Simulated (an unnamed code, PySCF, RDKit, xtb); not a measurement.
# AlGeHTeO: a search for the lowest isomer, part 2 of 2

Task: start from the formula AlGeHTeO, draw up candidate structures, narrow them down in stages, and characterise the one that lies lowest at 298.15 K.

xtb, the unnamed code and PySCF; isolated molecules. The steps go on from the part before.

## (10) Energies at the top level

Each finalist gets a single point at CCSD(T)/def2-SVP + MP2/def2-TZVPP - MP2/def2-SVP.

c928a, CCSD(T)/def2-SVP:

input.yaml reads:

```yaml
basis:
  gaussian:
    orbitals: def2-SVP
crystal:
  periodic: [false, false, false]
  atoms:
    - symbol: Al
      position_ang: [0.233425, 1.801673, 1.344770]
    - symbol: Ge
      position_ang: [-2.106690, 2.647430, 0.051823]
    - symbol: O
      position_ang: [-0.439857, 3.165603, 0.493542]
    - symbol: Te
      position_ang: [-1.748255, 0.255133, 1.217434]
    - symbol: H
      position_ang: [1.691037, 1.753073, 1.945727]
correlation:
  method: ccsd_t
  frozen_orbitals: {H: 0, Ge: 9, Te: 4, O: 1, Al: 5}
```

Launch:

```sh
dft run input.yaml --threads 1 --pin off --max-ram 2610MiB --events-out events.jsonl --progress --plain --runs-dir runs
```

The log of the run, cut to the lines that bear on the results:

```text
Warning: RAYON_NUM_THREADS=1 ignored (pool sized by the plan → 1); use --threads N
Functional definition: HF
  name "HF"
[...]
984 factors; integrals over basis functions are off by at most 8.3e-4 eV
[...]
mean field -72367.31007203 eV, -2659.4495928224 hartree, gradient 2.2e-6 eV, S^2 0.000000; 0 other end points of the search recorded, 0 dependent functions left out
19 core orbitals not correlated: weight in the atoms' cores, before any rotation towards them, 1.000 or more for the frozen orbitals, at most 0.000 for the correlated occupied ones
reference -72367.31007203 eV, -2659.4495928224 hartree; 20, 20 occupied and 56, 56 virtual orbitals, 984 factors
second order -15.37844077 eV of doubles, -0.00000000 eV of singles
cycle   1  -15.03392321 eV  change    3.4e-1 eV  update   1.3e-1
[...]
cycle  10  -15.68131491 eV  change    2.6e-5 eV  update   3.1e-5
perturbative correction -0.57396589 eV, -0.0210928574 hartree
Total energy: -72383.56535283 eV, -2660.0469633737 hartree
```

Wall time 32 s (1 thread of AMD EPYC (Zen 3), shared host).

## (11) c928a at MP2/def2-TZVPP

input.yaml reads:

```yaml
crystal:
  periodic: [false, false, false]
  atoms:
    - {symbol: Al, position_ang: [0.233425, 1.801673, 1.344770]}
    - {symbol: Ge, position_ang: [-2.106690, 2.647430, 0.051823]}
    - {symbol: O, position_ang: [-0.439857, 3.165603, 0.493542]}
    - {symbol: Te, position_ang: [-1.748255, 0.255133, 1.217434]}
    - {symbol: H, position_ang: [1.691037, 1.753073, 1.945727]}
basis:
  gaussian:
    orbitals: def2-TZVPP
correlation:
  method: mp2
  frozen_orbitals: {H: 0, Ge: 9, Te: 4, O: 1, Al: 5}
```

Launch:

```sh
dft run input.yaml --threads 1 --pin off --max-ram 2610MiB --events-out events.jsonl --progress --plain --runs-dir runs
```

The log of the run:

```text
Warning: RAYON_NUM_THREADS=1 ignored (pool sized by the plan → 1); use --threads N
[... 2 set-up lines as earlier in the session ...]
  exchange = exact_x
  correlation = 0
1334 factors; integrals over basis functions are off by at most 1.2e-3 eV
mean field evaluation 1: about -72375.2215 eV, gradient 4.6e1 eV
mean field evaluation 2: about -72375.4383 eV, gradient 4.6e1 eV
mean field evaluation 4: about -72379.7374 eV, gradient 3.7e0 eV
mean field evaluation 8: about -72379.8264 eV, gradient 4.8e-1 eV
mean field evaluation 16: about -72379.8294 eV, gradient 1.9e-6 eV
mean field -72379.82939961 eV, -2659.9096696253 hartree, gradient 1.9e-6 eV, S^2 0.000000; 0 other end points of the search recorded, 0 dependent functions left out
19 core orbitals not correlated: weight in the atoms' cores, before any rotation towards them, 1.000 or more for the frozen orbitals, at most 0.000 for the correlated occupied ones
reference -72379.82939961 eV, -2659.9096696253 hartree; 20, 20 occupied and 146, 146 virtual orbitals, 1334 factors
second order -27.05150278 eV of doubles, -0.00000000 eV of singles
Total energy: -72406.88090239 eV, -2660.9037940162 hartree
```

Run time: 23 s. Hardware: 1 thread of AMD EPYC (Zen 3), shared host; peak memory 0.42 GiB.

## (12) c929a at CCSD(T)/def2-SVP

input.yaml reads:

```yaml
crystal:
  periodic: [false, false, false]
  atoms:
    - {symbol: Al, position_ang: [0.741369, 1.315405, 3.829430]}
    - {symbol: Ge, position_ang: [-1.241768, 1.112770, 0.952704]}
    - {symbol: O, position_ang: [-0.201003, 1.271547, 2.387670]}
    - {symbol: Te, position_ang: [-0.254467, 3.131649, -0.363757]}
    - {symbol: H, position_ang: [-1.296195, 2.857713, -1.635482]}
basis:
  gaussian:
    orbitals: def2-SVP
correlation:
  method: ccsd_t
  frozen_orbitals: {H: 0, Ge: 9, Te: 4, O: 1, Al: 5}
```

Launch:

```sh
dft run input.yaml --threads 1 --pin off --max-ram 2610MiB --events-out events.jsonl --progress --plain --runs-dir runs
```

The log of the run, cut to the lines that bear on the results:

```text
Warning: RAYON_NUM_THREADS=1 ignored (pool sized by the plan → 1); use --threads N
[... 2 set-up lines as earlier in the session ...]
[...]
981 factors; integrals over basis functions are off by at most 5.5e-4 eV
[...]
mean field -72366.31213133 eV, -2659.4129191783 hartree, gradient 2.8e-6 eV, S^2 0.000000; 0 other end points of the search recorded, 0 dependent functions left out
19 core orbitals not correlated: weight in the atoms' cores, before any rotation towards them, 1.000 or more for the frozen orbitals, at most 0.000 for the correlated occupied ones
reference -72366.31213133 eV, -2659.4129191783 hartree; 20, 20 occupied and 56, 56 virtual orbitals, 981 factors
second order -15.09509372 eV of doubles, -0.00000000 eV of singles
cycle   1  -14.96657923 eV  change    1.3e-1 eV  update   1.4e-1
[...]
cycle  10  -15.68175362 eV  change    2.7e-5 eV  update   4.5e-5
perturbative correction -0.52690743 eV, -0.0193634908 hartree
Total energy: -72382.52079238 eV, -2660.0085764852 hartree
```

Wall time 32 s (1 thread of AMD EPYC (Zen 3), shared host).

## (13) The ranking

Energies in kcal/mol from c928a; G adds the thermal terms to the CCSD(T)/def2-SVP + MP2/def2-TZVPP - MP2/def2-SVP energy. The columns left of the relaxed level are at the tight-binding geometries.

```
label                SMILES     spin  GFN2-xTB  HF/STO-3G  r2SCAN-D4/def2-SVP  PBE0-D3(BJ)/def2-SVP  HF/def2-SVP  MP2/def2-SVP  CCSD(T)/def2-SVP + MP2/def2-TZVPP - MP2/def2-SVP     G  share at equilibrium     T1
c928a  [O]1[AlH][Te][Ge]1 ‡  singlet       0.0        0.0                 0.0                   0.0          0.0           0.0                                               0.0   0.0               100.0 %  0.015
c929a    [Al][O][Ge][TeH] ‡  singlet      36.6       52.5                29.6                  27.3         23.0          29.5                                              27.5  25.3               < 0.1 %  0.016
c213a    [Al][O][Ge][TeH] ‡  singlet      38.9       53.2                31.2                  28.7         24.6          30.9                                              29.2  26.9               < 0.1 %  0.016
```

‡ marks the bonded skeleton alone, with all bonds drawn single: no Lewis structure was assigned that passes a check against the bond lengths.

Lowest found: c928a, `[O]1[AlH][Te][Ge]1` ‡, a singlet of point group Cs. Bond lengths: Al1–O3 1.743 Å, Ge2–O3 1.801 Å, Al1–Te4 2.517 Å, Ge2–Te4 2.685 Å, Al1–H5 1.577 Å. Angles: Al1–O3–Ge2 104.6°, O3–Al1–Te4 98.7°, O3–Ge2–Te4 91.5°, Al1–Te4–Ge2 65.1°, O3–Al1–H5 124.5°, Te4–Al1–H5 136.7°.

```xyz
5

Al    0.2334    1.8017    1.3448
Ge   -2.1067    2.6474    0.0518
O    -0.4399    3.1656    0.4935
Te   -1.7483    0.2551    1.2174
H     1.6910    1.7531    1.9457
```

‡ marks the bonded skeleton alone, with all bonds drawn single: no Lewis structure was assigned that passes a check against the bond lengths.

## (14) Density, orbitals and dipole (PBE0/def2-TZVPD)

input.yaml reads:

```yaml
crystal:
  periodic: [false, false, false]
  atoms:
    - {symbol: Al, position_ang: [0.233425, 1.801673, 1.344770]}
    - {symbol: Ge, position_ang: [-2.106690, 2.647430, 0.051823]}
    - {symbol: O, position_ang: [-0.439857, 3.165603, 0.493542]}
    - {symbol: Te, position_ang: [-1.748255, 0.255133, 1.217434]}
    - {symbol: H, position_ang: [1.691037, 1.753073, 1.945727]}
basis:
  gaussian:
    orbitals: def2-TZVPD
hamiltonian:
  xc: pbe0
output: {forces: true, orbitals: {seedname: orbitals}}
```

Launch:

```sh
dft run input.yaml --threads 1 --pin off --max-ram 2610MiB --events-out events.jsonl --progress --plain --runs-dir runs
```

The log of the run, cut to the lines that bear on the results:

```text
Warning: RAYON_NUM_THREADS=1 ignored (pool sized by the plan → 1); use --threads N
[... 2 set-up lines as earlier in the session ...]
[...]
1432 factors; their error is unknown
[...]
mean field -72464.37235464 eV, -2663.0165659172 hartree, gradient 3.2e-5 eV, S^2 0.000000; 0 other end points of the search recorded, 0 dependent functions left out
[...]
reference -72464.37239174 eV, -2663.0165672805 hartree; 39, 39 occupied and 166, 166 virtual orbitals, 1432 factors
Total energy: -72464.37239174 eV, -2663.0165672805 hartree
Atom 0 at     0.233425     1.801673     1.344770 Å, force    -0.215568     0.285624    -0.207904 eV/Å
Atom 1 at    -2.106690     2.647430     0.051823 Å, force     0.189629    -0.069249     0.105050 eV/Å
Atom 2 at    -0.439857     3.165603     0.493542 Å, force     0.062626    -0.263357     0.137568 eV/Å
Atom 3 at    -1.748255     0.255133     1.217434 Å, force     0.002527     0.047699    -0.019386 eV/Å
Atom 4 at     1.691037     1.753073     1.945727 Å, force    -0.039214    -0.000717    -0.015328 eV/Å
Dipole moment:    -0.001275     0.090558    -0.039237 e Å
```

It took 35 s on 1 thread of AMD EPYC (Zen 3), shared host; peak memory 0.65 GiB.

## (15) Frequencies after a tight-binding relaxation (GFN2-xTB)

start.xyz reads:

```xyz
5
c928a
Al     0.233425     1.801673     1.344770
Ge    -2.106690     2.647430     0.051823
O     -0.439857     3.165603     0.493542
Te    -1.748255     0.255133     1.217434
H      1.691037     1.753073     1.945727
```

Launch:

```sh
xtb start.xyz --gfn 2 --ohess tight
```

The log of the run, cut to the lines that bear on the results:

```text
* xtb version 6.7.1
[...]
          :  # basis functions                  35          :
[...]
          :  # electrons                        20          :
[...]
          :  Hamiltonian                  GFN2-xTB          :
[...]
          :  net charge                          0          :
          :  unpaired electrons                  0          :
[...]
   *** convergence criteria satisfied after 23 iterations ***
[...]
   *** GEOMETRY OPTIMIZATION CONVERGED AFTER 12 ITERATIONS ***
[...]
   *** convergence criteria satisfied after 3 iterations ***
[...]
         ::                     SUMMARY                     ::
         :::::::::::::::::::::::::::::::::::::::::::::::::::::
         :: total energy             -10.814614703184 Eh    ::
         :: gradient norm              0.000107430897 Eh/a0 ::
         :: HOMO-LUMO gap              2.640561667225 eV    ::
         ::.................................................::
         :: SCC energy               -10.847323990561 Eh    ::
         :: -> isotropic ES            0.039531143889 Eh    ::
         :: -> anisotropic ES         -0.005057599411 Eh    ::
         :: -> anisotropic XC         -0.005997924162 Eh    ::
         :: -> dispersion             -0.004593335204 Eh    ::
         :: repulsion energy           0.032709287377 Eh    ::
         :: add. restraining           0.000000000000 Eh    ::
         :: total charge              -0.000000000000 e     ::
         :::::::::::::::::::::::::::::::::::::::::::::::::::::
[...]
        10        2.0000           -0.3595484              -9.7838 (HOMO)
        11                         -0.2625104              -7.1433 (LUMO)
[...]
     #   Z          covCN         q      C6AA      α(0)
     1  13 Al       3.150     0.397    92.740    19.624
     2  32 Ge       2.323     0.343   228.943    30.585
     3   8 O        1.508    -0.495    22.902     6.454
     4  52 Te       1.799    -0.065   426.747    38.184
     5   1 H        0.886    -0.180     9.471     4.817
[...]
          | TOTAL ENERGY              -10.814614703053 Eh   |
          | TOTAL ENTHALPY            -10.796655942170 Eh   |
          | TOTAL FREE ENERGY         -10.835642155016 Eh   |
          | GRADIENT NORM               0.000107811091 Eh/α |
[...]
```

## (16) Electronic excitations (TD-PBE0/def2-SVPD)

An in-house driver calls PySCF's response routines at TD-PBE0/def2-SVPD; it has no typed input.

The log of the run:

```text
coarse grid: 29448 points
cycle   1  E = -2660.1899032734  dE = -2.613e+01  |g| = 3.012e+00  |ddm| = 1.067e+01
cycle   2  E = -2655.3180376663  dE =  4.872e+00  |g| = 3.845e+00  |ddm| = 1.142e+01
cycle   3  E = -2661.9449029768  dE = -6.627e+00  |g| = 1.201e+00  |ddm| = 7.007e+00
cycle   4  E = -2661.9565427802  dE = -1.164e-02  |g| = 1.452e+00  |ddm| = 3.608e+00
cycle   5  E = -2662.5683358110  dE = -6.118e-01  |g| = 1.467e-01  |ddm| = 1.731e+00
cycle   6  E = -2662.5725063540  dE = -4.171e-03  |g| = 7.880e-02  |ddm| = 3.228e-01
cycle   7  E = -2662.5742528623  dE = -1.747e-03  |g| = 2.302e-02  |ddm| = 1.345e-01
cycle   8  E = -2662.5743885194  dE = -1.357e-04  |g| = 4.924e-03  |ddm| = 3.862e-02
cycle   9  E = -2662.5743949399  dE = -6.421e-06  |g| = 1.900e-03  |ddm| = 1.008e-02
final grid: 55552 points
cycle  10  E = -2662.5743141824  dE =  2.211e-06  |g| = 3.541e-03  |ddm| = 8.014e-03
cycle  11  E = -2662.5743020310  dE =  1.215e-05  |g| = 7.887e-03  |ddm| = 1.384e-02
cycle  12  E = -2662.5743177676  dE = -1.574e-05  |g| = 7.121e-04  |ddm| = 8.808e-03
cycle  13  E = -2662.5743179481  dE = -1.806e-07  |g| = 3.438e-05  |ddm| = 1.224e-03
cycle  14  E = -2662.5743179487  dE = -5.130e-10  |g| = 1.219e-05  |ddm| = 8.556e-05
converged SCF energy = -2662.5743179487

Static polarisability (au): isotropic 105.603, principal 78.766 109.643 128.401

Singlet excitations
state   eV       nm        f      main configurations
  1   3.0359    408.4   0.00487   H-1->L 0.99
  2   3.2442    382.2   0.02235   H->L 0.95
  3   4.0477    306.3   0.00047   H-2->L 0.99
  4   4.4379    279.4   0.00184   H->L+2 0.79, H-1->L+1 0.19
  5   4.5465    272.7   0.00167   H-1->L+1 0.80, H->L+2 0.19
  6   4.5940    269.9   0.03106   H->L+1 0.71, H-1->L+2 0.25
  7   5.0316    246.4   0.07719   H-1->L+2 0.52, H-1->L+4 0.21, H->L+1 0.16
  8   5.0431    245.8   0.03653   H->L+3 0.97

Triplet excitations (Tamm-Dancoff, eV): 2.3078 2.7072 3.8315
```

The roots found:

```
excited state  energy (eV)  strength
            1        3.036    0.0049
            2        3.244    0.0223
            3        4.048    0.0005
            4        4.438    0.0018
            5        4.546    0.0017
            6        4.594    0.0311
            7        5.032    0.0772
            8        5.043    0.0365
```

## (17) The cation at the same geometry (PBE0/def2-TZVPD)

Changes to input.yaml since step 14:

```diff
@@ -9,6 +9,5 @@
 basis:
-  gaussian:
-    orbitals: def2-TZVPD
-hamiltonian:
-  xc: pbe0
-output: {forces: true, orbitals: {seedname: orbitals}}
+  gaussian: {orbitals: def2-TZVPD}
+total_charge: 1
+magnetization: {spin_polarized: true, initial_magnetization: 1}
+hamiltonian: {xc: {name: PBE0}}
```

Launch:

```sh
dft run input.yaml --threads 1 --pin off --max-ram 2610MiB --events-out events.jsonl --progress --plain --runs-dir runs
```

The log of the run:

```text
Warning: RAYON_NUM_THREADS=1 ignored (pool sized by the plan → 1); use --threads N
[... 2 set-up lines as earlier in the session ...]
  parameter a = 0.25
  parameter kappa = 0.804
  parameter beta = 0.06672455060314922
  exchange = (1 - a)*pbe_x(kappa = kappa, mu = beta*pi^2/3) + a*exact_x
  correlation = pbe_c(beta = beta)
1432 factors; their error is unknown
mean field evaluation 1: about -72437.2562 eV, gradient 7.1e1 eV
mean field evaluation 2: about -72244.7390 eV, gradient 1.5e2 eV
mean field evaluation 4: about -72453.7535 eV, gradient 1.8e1 eV
mean field evaluation 8: about -72455.3939 eV, gradient 2.0e-1 eV
mean field evaluation 16: about -72455.7975 eV, gradient 3.7e-3 eV
mean field evaluation 32: about -72455.8147 eV, gradient 8.1e-2 eV
```

Wall time 5 min (1 thread of AMD EPYC (Zen 3), shared host).

Time ran out before the run finished.

## (18) The anion at the same geometry (PBE0/def2-TZVPD)

Changes to input.yaml since step 17:

```diff
@@ -9,5 +9,11 @@
 basis:
-  gaussian: {orbitals: def2-TZVPD}
-total_charge: 1
-magnetization: {spin_polarized: true, initial_magnetization: 1}
-hamiltonian: {xc: {name: PBE0}}
+  gaussian:
+    orbitals: def2-TZVPD
+hamiltonian:
+  xc: pbe0
+total_charge: -1
+scf:
+  lower_state_search: off
+magnetization:
+  spin_polarized: true
+  initial_magnetization: 1
```

Launch:

```sh
dft run input.yaml --threads 1 --pin off --max-ram 2610MiB --events-out events.jsonl --progress --plain --runs-dir runs
```

The log of the run, cut to the lines that bear on the results:

```text
Warning: RAYON_NUM_THREADS=1 ignored (pool sized by the plan → 1); use --threads N
[... 2 set-up lines as earlier in the session ...]
[...]
1432 factors; their error is unknown
[...]
mean field -72465.28533571 eV, -2663.0501173527 hartree, gradient 7.3e-6 eV, S^2 0.756806; 0 other end points of the search recorded, 0 dependent functions left out
reference -72465.28537706 eV, -2663.0501188722 hartree; 40, 39 occupied and 165, 166 virtual orbitals, 1432 factors
Total energy: -72465.28537706 eV, -2663.0501188722 hartree
Checks for a lower state left out: stability, starts, cluster_reference, orbital_swaps, neighbouring_geometries, increment
```

It took 37 s on 1 thread of AMD EPYC (Zen 3), shared host; peak memory 0.68 GiB.

Parent less the species with the added electron: 0.91 eV.

## (19) The triplet at the same geometry (PBE0/def2-TZVPD)

Changes to input.yaml since step 18:

```diff
@@ -11,9 +11,6 @@
     orbitals: def2-TZVPD
-hamiltonian:
-  xc: pbe0
-total_charge: -1
-scf:
-  lower_state_search: off
 magnetization:
   spin_polarized: true
-  initial_magnetization: 1
+  initial_magnetization: 2
+hamiltonian:
+  xc: {name: PBE0}
```

Launch:

```sh
dft run input.yaml --threads 1 --pin off --max-ram 2610MiB --events-out events.jsonl --progress --plain --runs-dir runs
```

The log of the run, cut to the lines that bear on the results:

```text
Warning: RAYON_NUM_THREADS=1 ignored (pool sized by the plan → 1); use --threads N
[... 7 set-up lines as earlier in the session ...]
1432 factors; their error is unknown
mean field evaluation 1: about -72453.8723 eV, gradient 4.7e1 eV
mean field evaluation 2: about -72356.7825 eV, gradient 1.3e2 eV
mean field evaluation 4: about -72461.0586 eV, gradient 1.1e1 eV
mean field evaluation 8: about -72461.6609 eV, gradient 1.1e-1 eV
mean field evaluation 16: about -72462.0641 eV, gradient 1.1e-3 eV
mean field evaluation 32: about -72461.9425 eV, gradient 7.7e-1 eV
mean field -72462.06408400 eV, -2662.9317385357 hartree, gradient 2.3e-5 eV, S^2 2.009528; 2 other end points of the search recorded, 0 dependent functions left out
reference -72462.06412673 eV, -2662.9317401062 hartree; 40, 38 occupied and 165, 167 virtual orbitals, 1432 factors
Total energy: -72462.06412673 eV, -2662.9317401062 hartree
```

Wall time 82 s (1 thread of AMD EPYC (Zen 3), shared host); peak memory 0.8 GiB.

It lies 2.31 eV above the singlet.

## (20) What came out

This closing draws on all 2 parts.

```
                                                       quantity                                                                                value
                                         lowest structure found                                                    [O]1[AlH][Te][Ge]1 ‡, singlet, Cs
                                                  next finalist                               [Al][O][Ge][TeH] ‡, singlet, 25.3 kcal/mol higher in G
                      share at equilibrium, among the finalists                                                                              100.0 %
                                                         funnel  95 starts, 44 minima at GFN2-xTB, 10 screening runs, 3 rescued, 3 relaxed, 3 ranked
harmonic wavenumbers, lowest and highest (PBE0-D3(BJ)/def2-SVP)                                                                    121 and 1977 cm⁻¹
                            rotational constants, same geometry                                                        0.1039, 0.04342, 0.03062 cm⁻¹
                                dipole moment (PBE0/def2-TZVPD)                                                                               0.47 D
                                  HOMO energy (PBE0/def2-TZVPD)                                                                             -6.73 eV
                                  LUMO energy (PBE0/def2-TZVPD)                                                                             -2.49 eV
                                HOMO–LUMO gap (PBE0/def2-TZVPD)                                                                              4.24 eV
                          lowest excitation (TD-PBE0/def2-SVPD)                                                                  3.04 eV (f = 0.005)
                   strongest of the states computed, same level                                                                  5.03 eV (f = 0.077)
            lowest triplet excitation, same level, Tamm-Dancoff                                                                              2.31 eV
                                     vertical electron affinity                                                                              0.91 eV
                                  vertical triplet less singlet                                                                             +2.31 eV
```

**Reading.** The search ends on `[O]1[AlH][Te][Ge]1` ‡. Among the finalists first place is clear (25.3 kcal/mol); structures outside the list aren't covered. GFN2-xTB, HF/STO-3G, r2SCAN-D4/def2-SVP, PBE0-D3(BJ)/def2-SVP, HF/def2-SVP and MP2/def2-SVP already put its bonding pattern lowest among the structures in one piece. Spin-orbit coupling, which matters for elements this heavy, is left out. One minimum inside the window was never screened. Lowest found is not proven lowest: the search is finite, and each finalist counts with one conformer.

‡ marks the bonded skeleton alone, with all bonds drawn single: no Lewis structure was assigned that passes a check against the bond lengths.
